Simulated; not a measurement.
# interstitial O in Si: molecular dynamics

Aim: see whether the interstitial stays in its void or moves on. The start is relaxed first. Runs: 120 steps of 1 fs at constant energy, with velocities drawn for 2400 K; 90 steps of 1 fs at constant energy, with velocities drawn for 1680 K. The host cell (diamond) has 16 atoms; the extra atom is the last.

Method: DFT PBE+D3(BJ), plane waves, PAW, scalar-relativistic, collinear spin.

### Step 1. The structure to begin with

The cell holds 17 atoms (OSi16): a = 7.679 Å, b = 7.679 Å, c = 7.679 Å, α = 60.00°, β = 60.00°, γ = 60.00°.

Its coordinates follow in the input file.

### Step 2. Preparing the start

Contents of input.yaml:

```yaml
accuracy: low
crystal:
  lattice:
    - [0.0, 5.43, 5.43]
    - [5.43, 0.0, 5.43]
    - [5.43, 5.43, 0.0]
  atoms:
    - { symbol: Si, position: [0.0, 0.0, 0.0] }
    - { symbol: Si, position: [0.125, 0.125, 0.125] }
    - { symbol: Si, position: [0.0, 0.0, 0.5] }
    - { symbol: Si, position: [0.125, 0.125, 0.625] }
    - { symbol: Si, position: [0.0, 0.5, 0.0] }
    - { symbol: Si, position: [0.125, 0.625, 0.125] }
    - { symbol: Si, position: [0.0, 0.5, 0.5] }
    - { symbol: Si, position: [0.125, 0.625, 0.625] }
    - { symbol: Si, position: [0.5, 0.0, 0.0] }
    - { symbol: Si, position: [0.625, 0.125, 0.125] }
    - { symbol: Si, position: [0.5, 0.0, 0.5] }
    - { symbol: Si, position: [0.625, 0.125, 0.625] }
    - { symbol: Si, position: [0.5, 0.5, 0.0] }
    - { symbol: Si, position: [0.625, 0.625, 0.125] }
    - { symbol: Si, position: [0.5, 0.5, 0.5] }
    - { symbol: Si, position: [0.625, 0.625, 0.625] }
    - { symbol: O, position: [0.7536647, 0.253889, 0.7332784], spin: 1.0 }
magnetization:
  spin_polarized: true
basis:
  ecutwfc: 420.0
kpoints:
  mp_grid: { grid: [2, 2, 2] }
hamiltonian:
  xc: pbe
  dispersion: d3bj
  pseudopotentials: { kind: paw, paw: { folder: soft_1 } }
scf:
  occupations: { method: fermi_dirac, width: 0.05 }
  lower_state_search: "off"
relax:
  f_tol: 0.08
  max_steps: 25
  adjacent_minimum: "off"
```

On the command line:

```
> dft run input.yaml --threads 1 --pin off --max-ram 3072MiB --backend cpu --events-out ev --progress --plain --runs-dir out
```

What it wrote, shortened:

```text
Warning: RAYON_NUM_THREADS=1 ignored (pool sized by the plan → 1); use --threads N
[...]
Pseudopotentials: kind: paw
Pseudopotential: Si, paw, valence charge 4, recommended cutoff 420 eV (normal), <dir>
Pseudopotential: O, paw, valence charge 6, recommended cutoff 420 eV (normal), <dir>
Functional definition: PBE
[...]
Crystal: 17 atoms, lattice volume = 320.206 Å³
Basis set: ecut = 420 eV, 6231 PW (Γ), exchange–correlation on 108×108×108 points (8 copies of the dense FFT grid, shifted against one another)
Bands: 53, of which v1, the nominal top of the filled ones, is band 35 counted from 1 (34 counted from 0)
Symmetry: 1 space group operations
Space group: P1 (ITA 1), of the structure as read, at distance tolerance 6.8e-5 Å
Magnetic group: BNS 1.1 (UNI 1), of the structure as read, at distance tolerance 6.8e-5 Å
k-points: 8
[...]
WARN: the starting moments were not kept: the SCF closed with an absolute magnetisation of 5.2e-4 μB, where they sum to 1 μB in size (1 site). That is at most 0.1 of that sum. Measured as dr2_m measures the in/out step, that magnetisation stands 3.0e-8 eV from none, at or under the [...]
relax step   4: F+E_penalty+E_count = -10741.33547712 eV  Δ(F+E_penalty+E_count) = -3.594e-1 eV  max|allowed force component| = 8.011e-1 eV/Å  Δτ_max = 0.1950 Å  (7 SCF iters, dr2 threshold 1.00e-4 eV, accepted)
[...]
relax step   5: F+E_penalty+E_count = -10741.64778305 eV  Δ(F+E_penalty+E_count) = -3.123e-1 eV  max|allowed force component| = 4.836e-1 eV/Å  Δτ_max = 0.1927 Å  (7 SCF iters, dr2 threshold 1.00e-4 eV, accepted)
[...]
spin=Collinear: Resta preconditioning applied to the charge; magnetization (m = ρ↑ − ρ↓) channel mixes plain (no charge-response kernel on spin).
[...]
spin=Collinear: Kerker preconditioning applied to the charge; magnetization (m = ρ↑ − ρ↓) channel mixes plain (no charge-response kernel on spin).
[...]
```

### Step 3. More of the same log: start relaxed

Output, continued:

```text
WARN: dispersion: an atom stands within reach of a switch of its C6 between two reference coordination numbers of its element: through that C6 alone, e_disp changes by 0.025 eV or more while the distances to its neighbours run over a stretch of 0.05 Å that contains this geometry (sites counted from 0 in the run's list of atoms or, in a supercell that it derives, in that cell's: here a list of 17) — site 10 (Si): coordination number 3.559 (about 3.36 to 3.76 with every neighbour 0.05 Å farther or nearer), switch near 3.404 between the references 3.868 (weight 0.76) and 2.941 (weight 0.24), e_disp changing by some 0.04 eV. This is how the published method behaves, and the energy and the forces stay consistent. Where you compare this geometry's total energy with another's, compare their components.e_disp too, and, where the geometries are yours to choose, keep both on one side of the switch, which a site's coordination number tells: a relaxation that ends in reach of it can search the other side under relax.adjacent_minimum: search, except where no move that the cell, the constraints and the symmetry allow carries the atom there
relax step   6: F+E_penalty+E_count = -10741.80893479 eV  Δ(F+E_penalty+E_count) = -1.612e-1 eV  max|allowed force component| = 2.492e-1 eV/Å  Δτ_max = 0.1993 Å  (7 SCF iters, dr2 threshold 8.52e-5 eV, accepted)
preconditioner: auto → Kerker (q_TF=auto, 2.118 Å⁻¹)  [metal: Δε(μ)=0.041 eV  Ē_g=8.067 eV  σ=0.050 eV  W_gap=0.20  n_scr=58 (ndim 8)  ℏωp=17.1 eV  f_vac=0.000  D(μ)=2.99/eV (n_scr^D=14)]
spin=Collinear: Kerker preconditioning applied to the charge; magnetization (m = ρ↑ − ρ↓) channel mixes plain (no charge-response kernel on spin).
the starting moments were not kept: the SCF closed with an absolute magnetisation of 6.1e-5 μB, where they sum to 1 μB in size (1 site). That is at most 0.1 of that sum. Measured as dr2_m measures the in/out step, that magnetisation stands 6.6e-10 eV from none, at or under the dr2_threshold of 1.6e-5 eV: it is no larger than a step whose dr2_m would equal this threshold.
WARN: dispersion: an atom stands within reach of a switch of its C6 between two reference coordination numbers of its element: through that C6 alone, e_disp changes by 0.025 eV or more while the distances to its neighbours run over a stretch of 0.05 Å that contains this geometry (sites counted from 0 in the run's list of atoms or, in a supercell that it derives, in that cell's: here a list of 17) — site 10 (Si): coordination number 3.351 (about 3.14 to 3.56 with every neighbour 0.05 Å farther or nearer), switch near 3.404 between the references 2.941 (weight 0.60) and 3.868 (weight 0.40), e_disp changing by some 0.05 eV. This is how the published method behaves, and the energy and the forces stay consistent. Where you compare this geometry's total energy with another's, compare their components.e_disp too, and, where the geometries are yours to choose, keep both on one side of the switch, which a site's coordination number tells: a relaxation that ends in reach of it can search the other side under relax.adjacent_minimum: search, except where no move that the cell, the constraints and the symmetry allow carries the atom there
relax step   7: F+E_penalty+E_count = -10741.86399598 eV  Δ(F+E_penalty+E_count) = -5.506e-2 eV  max|allowed force component| = 3.975e-1 eV/Å  Δτ_max = 0.2000 Å  (7 SCF iters, dr2 threshold 1.65e-5 eV, accepted)
preconditioner: auto → Resta (q_TF=auto, 2.118 Å⁻¹)  ε∞=5.4  [insulator: Δε(μ)=0.143 eV  Ē_g=8.126 eV  σ=0.050 eV  W_gap=0.54  n_scr=58 (ndim 8)  ℏωp=17.1 eV  f_vac=0.000  D(μ)=4.04/eV (n_scr^D=14)  ε∞_Penn≈5.4]
spin=Collinear: Resta preconditioning applied to the charge; magnetization (m = ρ↑ − ρ↓) channel mixes plain (no charge-response kernel on spin).
preconditioner: auto → Kerker (q_TF=auto, 2.118 Å⁻¹)  [metal: Δε(μ)=0.122 eV  Ē_g=8.121 eV  σ=0.050 eV  W_gap=0.46  n_scr=58 (ndim 8)  ℏωp=17.1 eV  f_vac=0.000  D(μ)=4.00/eV (n_scr^D=14)]
spin=Collinear: Kerker preconditioning applied to the charge; magnetization (m = ρ↑ − ρ↓) channel mixes plain (no charge-response kernel on spin).
the starting moments were not kept: the SCF closed with an absolute magnetisation of 2.0e-5 μB, where they sum to 1 μB in size (1 site). That is at most 0.1 of that sum. Measured as dr2_m measures the in/out step, that magnetisation stands 4.2e-11 eV from none, at or under the dr2_threshold of 4.2e-5 eV: it is no larger than a step whose dr2_m would equal this threshold.
WARN: dispersion: an atom stands within reach of a switch of its C6 between two reference coordination numbers of its element: through that C6 alone, e_disp changes by 0.025 eV or more while the distances to its neighbours run over a stretch of 0.05 Å that contains this geometry (sites counted from 0 in the run's list of atoms or, in a supercell that it derives, in that cell's: here a list of 17) — site 10 (Si): coordination number 3.057 (about 2.81 to 3.31 with every neighbour 0.05 Å farther or nearer), switch near 3.404 between the references 2.941 (weight 0.92) and 3.868 (weight 0.07), e_disp changing by some 0.03 eV. This is how the published method behaves, and the energy and the forces stay consistent. Where you compare this geometry's total energy with another's, compare their components.e_disp too, and, where the geometries are yours to choose, keep both on one side of the switch, which a site's coordination number tells: a relaxation that ends in reach of it can search the other side under relax.adjacent_minimum: search, except where no move that the cell, the constraints and the symmetry allow carries the atom there
relax step   8: F+E_penalty+E_count = -10741.90023360 eV  Δ(F+E_penalty+E_count) = -3.624e-2 eV  max|allowed force component| = 4.366e-1 eV/Å  Δτ_max = 0.2000 Å  (7 SCF iters, dr2 threshold 4.20e-5 eV, accepted)
preconditioner: auto → Resta (q_TF=auto, 2.118 Å⁻¹)  ε∞=5.5  [insulator: Δε(μ)=0.155 eV  Ē_g=8.097 eV  σ=0.050 eV  W_gap=0.64  n_scr=58 (ndim 8)  ℏωp=17.1 eV  f_vac=0.000  D(μ)=2.50/eV (n_scr^D=14)  ε∞_Penn≈5.5]
spin=Collinear: Resta preconditioning applied to the charge; magnetization (m = ρ↑ − ρ↓) channel mixes plain (no charge-response kernel on spin).
the starting moments were not kept: the SCF closed with an absolute magnetisation of 6.0e-5 μB, where they sum to 1 μB in size (1 site). That is at most 0.1 of that sum. Measured as dr2_m measures the in/out step, that magnetisation stands 2.1e-10 eV from none, at or under the dr2_threshold of 1.0e-4 eV: it is no larger than a step whose dr2_m would equal this threshold.
WARN: dispersion: an atom stands within reach of a switch of its C6 between two reference coordination numbers of its element: through that C6 alone, e_disp changes by 0.025 eV or more while the distances to its neighbours run over a stretch of 0.05 Å that contains this geometry (sites counted from 0 in the run's list of atoms or, in a supercell that it derives, in that cell's: here a list of 17) — site 10 (Si): coordination number 3.268 (about 3.03 to 3.51 with every neighbour 0.05 Å farther or nearer), switch near 3.404 between the references 2.941 (weight 0.73) and 3.868 (weight 0.27), e_disp changing by some 0.06 eV. This is how the published method behaves, and the energy and the forces stay consistent. Where you compare this geometry's total energy with another's, compare their components.e_disp too, and, where the geometries are yours to choose, keep both on one side of the switch, which a site's coordination number tells: a relaxation that ends in reach of it can search the other side under relax.adjacent_minimum: search, except where no move that the cell, the constraints and the symmetry allow carries the atom there
relax step   9: F+E_penalty+E_count = -10741.94420321 eV  Δ(F+E_penalty+E_count) = -4.397e-2 eV  max|allowed force component| = 8.507e-2 eV/Å  Δτ_max = 0.0882 Å  (6 SCF iters, dr2 threshold 1.00e-4 eV, accepted)
preconditioner: auto → Resta (q_TF=auto, 2.118 Å⁻¹)  ε∞=5.5  [insulator: Δε(μ)=0.183 eV  Ē_g=8.099 eV  σ=0.050 eV  W_gap=0.72  n_scr=58 (ndim 8)  ℏωp=17.1 eV  f_vac=0.000  D(μ)=2.40/eV (n_scr^D=14)  ε∞_Penn≈5.5]
spin=Collinear: Resta preconditioning applied to the charge; magnetization (m = ρ↑ − ρ↓) channel mixes plain (no charge-response kernel on spin).
the starting moments were not kept: the SCF closed with an absolute magnetisation of 1.9e-6 μB, where they sum to 1 μB in size (1 site). That is at most 0.1 of that sum. Measured as dr2_m measures the in/out step, that magnetisation stands 1.2e-13 eV from none, at or under the dr2_threshold of 1.0e-7 eV: it is no larger than a step whose dr2_m would equal this threshold.
WARN: dispersion: an atom stands within reach of a switch of its C6 between two reference coordination numbers of its element: through that C6 alone, e_disp changes by 0.025 eV or more while the distances to its neighbours run over a stretch of 0.05 Å that contains this geometry (sites counted from 0 in the run's list of atoms or, in a supercell that it derives, in that cell's: here a list of 17) — site 10 (Si): coordination number 3.262 (about 3.02 to 3.50 with every neighbour 0.05 Å farther or nearer), switch near 3.404 between the references 2.941 (weight 0.74) and 3.868 (weight 0.26), e_disp changing by some 0.06 eV. This is how the published method behaves, and the energy and the forces stay consistent. Where you compare this geometry's total energy with another's, compare their components.e_disp too, and, where the geometries are yours to choose, keep both on one side of the switch, which a site's coordination number tells: a relaxation that ends in reach of it can search the other side under relax.adjacent_minimum: search, except where no move that the cell, the constraints and the symmetry allow carries the atom there
relax step  10: F+E_penalty+E_count = -10741.94756680 eV  Δ(F+E_penalty+E_count) = -3.364e-3 eV  max|allowed force component| = 3.948e-2 eV/Å  Δτ_max = 0.0270 Å  (8 SCF iters, accepted)
Magnetization: 0.0000 μB (35.0000 up, 35.0000 down)
Absolute magnetization: 0.0000 μB (∫|ρ↑−ρ↓|, with the PAW one-centre terms)
Spin contamination: 0.0000 ħ² per cell (⟨S²⟩ above its minimum at these occupations)
Per-site moments (μB) at R_I (Å): [(3.329493476277053e-9, 0.9626907848396934), (-1.487864165322805e-8, 0.9586905093514314), (5.2001681054522636e-8, 0.930050556460806), (-1.4696804839086036e-8, 0.7818853621088964), (5.557403977128769e-9, 0.9653578440205389), (-1.423681757914018e-8, 0.9586170249958836), (5.2871244473052935e-8, 0.9296092724067209), (-1.916618883620531e-8, 0.9296092724067209), (1.5299704439059058e-9, 0.962810210000134), (-2.0045445877037112e-8, 0.962794599560105), (2.0863605574466944e-7, 0.962794599560105), (-1.3121782633152658e-8, 0.7824374723789641), (2.5550924810598115e-9, 0.9628143080698994), (-1.406855918120368e-8, 0.9585572870241498), (5.095152944805598e-8, 0.9298429964683769), (-1.4283742237858126e-8, 0.7820979904535169), (2.730462998433975e-8, 0.7818853621088964)]
Free energy (F): -10741.947567 eV
Harris-Foulkes:  -10741.947567 eV  (|F-HF|=6.18e-11)
[...]
Internal energy: -10741.926000 eV  (E = F + TS)
E sigma→0 (E₀):  -10741.936783 eV
Entropy (-TS):   -0.021567 eV (-1.269 meV/atom)
Fermi energy:    6.854069 eV
--- Per-component energies (eV) ---
  E_band       = 67.479799
  E_kinetic    = 827.141640
  E_local      = -1044.590334  (includes V_loc(G=0)·N_el)
  E_nonlocal   = 416.684545
  E_hartree    = 396.914959
  E_xc         = -976.163277
  E_vxc        = -857.110958  (∫ρ·V_xc dr)
  E_paw        = -8347.558558  (= ΣΔE_a)
  E_vpaw       = -68.476346  (= ΣTr[D̂ρ^β])
  E_aug_tail   = 0.001362  (compensation charges beyond the density's cutoff)
  E_ewald      = -2009.049608
  E_disp       = -5.306728  (pairwise vdW)
  E_smearing   = -0.021567  (= −TS)
  E_closure    = 0.000000  (closes the sum)
  Σ components = -10741.947567   (vs F -10741.947567, Δ=0.00e0)
--- Forces (eV/Å), atoms counted from 1 ---
  atom   1  Si    -0.00451442    -0.00788278     0.00475659
  atom   2  Si     0.01485062    -0.00730249     0.00592506
  atom   3  Si     0.01115097    -0.01295411     0.01393965
  atom   4  Si    -0.00360852     0.00404656    -0.00300769
  atom   5  Si    -0.00398313    -0.00305205     0.00353304
  atom   6  Si    -0.00810980    -0.00782090    -0.01738812
  atom   7  Si    -0.01855025    -0.01779778    -0.01822122
  atom   8  Si     0.03948190     0.03230043    -0.02399100
  atom   9  Si    -0.00300323    -0.00394027     0.01412962
  atom  10  Si     0.00636574     0.00948187    -0.00969941
  atom  11  Si    -0.00804448    -0.00837261     0.01512870
  atom  12  Si     0.00575028     0.00424890    -0.00569183
  atom  13  Si    -0.00750997    -0.00883223     0.00910960
  atom  14  Si    -0.01019346     0.01389583     0.00782669
  atom  15  Si    -0.01477433     0.01653006     0.01516251
  atom  16  Si     0.00427863    -0.00289869    -0.00513811
  atom  17  O      0.00041217     0.00034935    -0.00637417
  max |Σ_I F_I| component: 1.29e-6 eV/Å
--- Relaxed structure (10 steps of the walk, 10 accepted, 0 SCFs on fresh bases) ---
  F+E_penalty+E_count = -10741.94756680 eV   max|allowed force component| = 3.948e-2 eV/Å
  atoms:
    - { symbol: Si, position: [-0.007851032548243932, 0.00404550203520204, -0.00038259602995855497] }
    - { symbol: Si, position: [0.13077719874563853, 0.11389366454108056, 0.1242553503470148] }
    - { symbol: Si, position: [0.019227034132860175, -0.032720321555204455, 0.49409634155850213] }
    - { symbol: Si, position: [0.07469079618226607, 0.14772950843209334, 0.6299135141589008] }
    - { symbol: Si, position: [-0.012530818619006762, 0.4875689555041067, 0.037306917377876864] }
    - { symbol: Si, position: [0.1309304503223505, 0.630954648083961, 0.12413807390235787] }
    - { symbol: Si, position: [0.019291805850047916, 0.5193663019989219, 0.4939518812791174] }
    - { symbol: Si, position: [0.11190861146196834, 0.6118562953743072, 0.6640609307915202] }
    - { symbol: Si, position: [0.5038825754074714, 0.0038911285116245975, -0.0007372236616231542] }
    - { symbol: Si, position: [0.6163174589464575, 0.11623663694054187, 0.15032752739102284] }
    - { symbol: Si, position: [0.4920794722942562, -0.008041838744545032, 0.5225823065092999] }
    - { symbol: Si, position: [0.6476407406963776, 0.14764342052249002, 0.6295554101937473] }
    - { symbol: Si, position: [0.5040200746029004, 0.4920045461889479, -0.00023030523489836474] }
    - { symbol: Si, position: [0.6137829895392396, 0.6307990561069928, 0.12432654411114308] }
    - { symbol: Si, position: [0.4672502963206355, 0.5192488436037402, 0.4941205586254605] }
    - { symbol: Si, position: [0.6476352852336033, 0.5747696337427811, 0.6299931423758631] }
    - { symbol: O, position: [0.794611761431178, 0.2946430187129586, 0.6160000263046538] }
```

It took 4.9 min on 1 thread of Arm Neoverse N1, shared host; peak memory 0.67 GiB.

Step by step:

| step | energy from step 1 (eV/cell) | largest force component (eV/Å) |
| --- | --- | --- |
| 1 | 0.0000 | 0.4120 |
| 2 | -0.1099 | 0.6686 |
| 3 | -0.3214 | 0.8830 |
| 4 | -0.6808 | 0.8011 |
| 5 | -0.9931 | 0.4836 |
| 6 | -1.1542 | 0.2492 |
| 7 | -1.2093 | 0.3975 |
| 8 | -1.2455 | 0.4366 |
| 9 | -1.2895 | 0.0851 |
| 10 | -1.2928 | 0.0395 |

Step 1 is the start.

The atom that moved most is O17, by 0.74 Å.

### Step 4. Run 1

120 steps of 1 fs at constant energy, with velocities drawn for 2400 K, from the relaxed start.

Contents of input.yaml:

```yaml
accuracy: low
crystal:
  lattice:
    - [0.0, 5.43, 5.43]
    - [5.43, 0.0, 5.43]
    - [5.43, 5.43, 0.0]
  atoms:
    - { symbol: Si, position: [-0.00785103, 0.0040455, -0.0003826] }
    - { symbol: Si, position: [0.1307772, 0.11389366, 0.12425535] }
    - { symbol: Si, position: [0.01922703, -0.03272032, 0.49409634] }
    - { symbol: Si, position: [0.0746908, 0.14772951, 0.62991351] }
    - { symbol: Si, position: [-0.01253082, 0.48756896, 0.03730692] }
    - { symbol: Si, position: [0.13093045, 0.63095465, 0.12413807] }
    - { symbol: Si, position: [0.01929181, 0.5193663, 0.49395188] }
    - { symbol: Si, position: [0.11190861, 0.6118563, 0.66406093] }
    - { symbol: Si, position: [0.50388258, 0.00389113, -0.00073722] }
    - { symbol: Si, position: [0.61631746, 0.11623664, 0.15032753] }
    - { symbol: Si, position: [0.49207947, -0.00804184, 0.52258231] }
    - { symbol: Si, position: [0.64764074, 0.14764342, 0.62955541] }
    - { symbol: Si, position: [0.50402007, 0.49200455, -0.00023031] }
    - { symbol: Si, position: [0.61378299, 0.63079906, 0.12432654] }
    - { symbol: Si, position: [0.4672503, 0.51924884, 0.49412056] }
    - { symbol: Si, position: [0.64763529, 0.57476963, 0.62999314] }
    - { symbol: O, position: [0.79461176, 0.29464302, 0.61600003] }
magnetization:
  spin_polarized: true
basis:
  ecutwfc: 420.0
kpoints:
  mp_grid: { grid: [2, 2, 2] }
hamiltonian:
  xc: pbe
  dispersion: d3bj
  pseudopotentials: { kind: paw, paw: { folder: soft_1 } }
scf:
  occupations: { method: fermi_dirac, width: 0.05 }
  lower_state_search: "off"
md:
  timestep: 1
  n_steps: 120
  ensemble: nve
  temperature: 2400.0
  initial_velocities: maxwell_boltzmann
  seed: 311547
```

On the command line:

```
> dft run input.yaml --threads 1 --pin off --max-ram 3072MiB --backend cpu --events-out ev --progress --plain --runs-dir out
```

What it wrote, shortened:

```text
Warning: md: disabling space-group detection — thermal motion breaks the input geometry's symmetry, so no spatial operation reduces the k-mesh or symmetrises the density; time reversal is kept, so that k and −k are solved as one point where they differ and the mesh holds both, and exact [...]
Warning: RAYON_NUM_THREADS=1 ignored (pool sized by the plan → 1); use --threads N
[...]
[... 4 set-up lines as earlier in the session ...]
[...]
Crystal: 17 atoms, lattice volume = 320.206 Å³
[...]
WARN: dispersion: an atom stands within reach of a switch of its C6 between two reference coordination numbers of its element: through that C6 alone, e_disp changes by 0.025 eV or more while the distances to its neighbours run over a stretch of 0.05 Å that contains this geometry (sites [...]
md step     0: t =     0.00 fs  T =  2400.0 K  F+E_penalty+E_count = -10741.94756680 eV  E_kin = 4.963584 eV  conserved = -10736.98398284 eV  (14 SCF iters)
[...]
spin=Collinear: Resta preconditioning applied to the charge; magnetization (m = ρ↑ − ρ↓) channel mixes plain (no charge-response kernel on spin).
[...]
SCF iter   4: F=—  HF=-10741.924995 eV  |F-HF|=—  |Δ(HF+E_count)|=   6.96e-6  Δρ=6.07e-5 (↑6.07e-5 ↓6.07e-5)  dr2=4.30e-5  dr2_m=0.00e0  M=0.000 μB ∫|m|=0.000 μB  β_m=0.60  ethr=2.33e-7  ⟨swp⟩=2.0  Hψ=696  notcnv=0
```

[end of part 1 of 3]
